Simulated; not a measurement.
# Fe2Si: the cost of one run

Method: DFT revPBE + D4, scalar-relativistic, plane waves, PAW.

1 further run of the same task is left out (set aside as unsound or not needed). Runs told in other sessions of the task aren't counted.

**1. The system as given**

The structure is trigonal, space group P-3m1 (No. 164). The conventional cell has a = 4.070 Å, b = 4.070 Å, c = 5.040 Å, α = 90.00°, β = 90.00°, γ = 120.00°. Fe (site symmetry -3m) has 8 Fe at 2.52 Å and 6 Si at 2.82 Å in its first shell of neighbours. Around Fe (site symmetry -3m) lie 8 Fe at 2.52 to 2.84 Å and 6 Si at 2.54 Å. Around Fe (site symmetry 3m) lie 5 Si at 2.44 to 2.55 Å and 3 Fe at 2.52 Å. Si (site symmetry 3m) has 11 Fe at 2.44 to 2.82 Å in its first shell of neighbours.

Coordinates:

```xyz
6
Lattice="4.0699 0.0000 0.0000 -2.0349 3.5246 0.0000 0.0000 0.0000 5.0404" Properties=species:S:1:pos:R:3 pbc="T T T"
Fe    0.0000    0.0000    0.0000
Fe    0.0000    0.0000    2.5202
Fe    0.0000    2.3497    4.1196
Fe    2.0349    1.1749    0.9208
Si    0.0000    2.3497    1.5666
Si    2.0349    1.1749    3.4738
```

At PBE, an earlier run found -19.29 GPa for this cell of 12.051 Å³/atom (6×6×6 mesh), a metal on this mesh, spin moments in the atoms' spheres Fe 2.72, 0.76, 0.98; Si -0.06 μB. The cell is stretched at this level.

**2. At the given cell**

Contents of input.yaml:

```yaml
crystal:
  lattice:
    - [4.0698740117, 0.0, 0.0]
    - [-2.0349370059, 3.5246142844, 0.0]
    - [0.0, 0.0, 5.0404273463]
  atoms:
    - { symbol: Fe, position: [0.0, 0.0, 0.0], spin: 3.0 }
    - { symbol: Fe, position: [0.0, 0.0, 0.5], spin: 0.84 }
    - { symbol: Fe, position: [0.3333333333, 0.6666666667, 0.817307867], spin: 1.07 }
    - { symbol: Fe, position: [0.6666666667, 0.3333333333, 0.182692133], spin: 1.07 }
    - { symbol: Si, position: [0.3333333333, 0.6666666667, 0.3108122012] }
    - { symbol: Si, position: [0.6666666667, 0.3333333333, 0.6891877988] }
basis:
  ecutwfc: 420
  ecutrho_ratio: 4
kpoints:
  mp_grid: { grid: [6, 6, 6] }
hamiltonian:
  xc: revpbe
  dispersion: d4
scf:
  occupations: { method: gaussian, width: 0.05 }
output:
  forces: true
  stress: true
  eigenvalues: true
  populations: true
magnetization:
  spin_polarized: true
relax:
  f_tol: 0.02
  max_steps: 40
  cell: { stress_tol: 0.2, fix: [volume] }
checkpoint:
  read: start.run
  write: ck
  compress: false
  write_wavefunctions: false
  write_every: 100000
```

start.run holds the state of a PBE run on this cell.

On the command line:

```sh
> dft run input.yaml --threads 4 --pin off --max-ram 8192MiB --backend cpu --events-out ev --progress --plain --runs-dir out
```

**Question.** How long does this run take on 4 threads of Arm Neoverse V1, shared host, and how much memory does it need?

About 9.9 s, with a peak of 0.55 GiB.
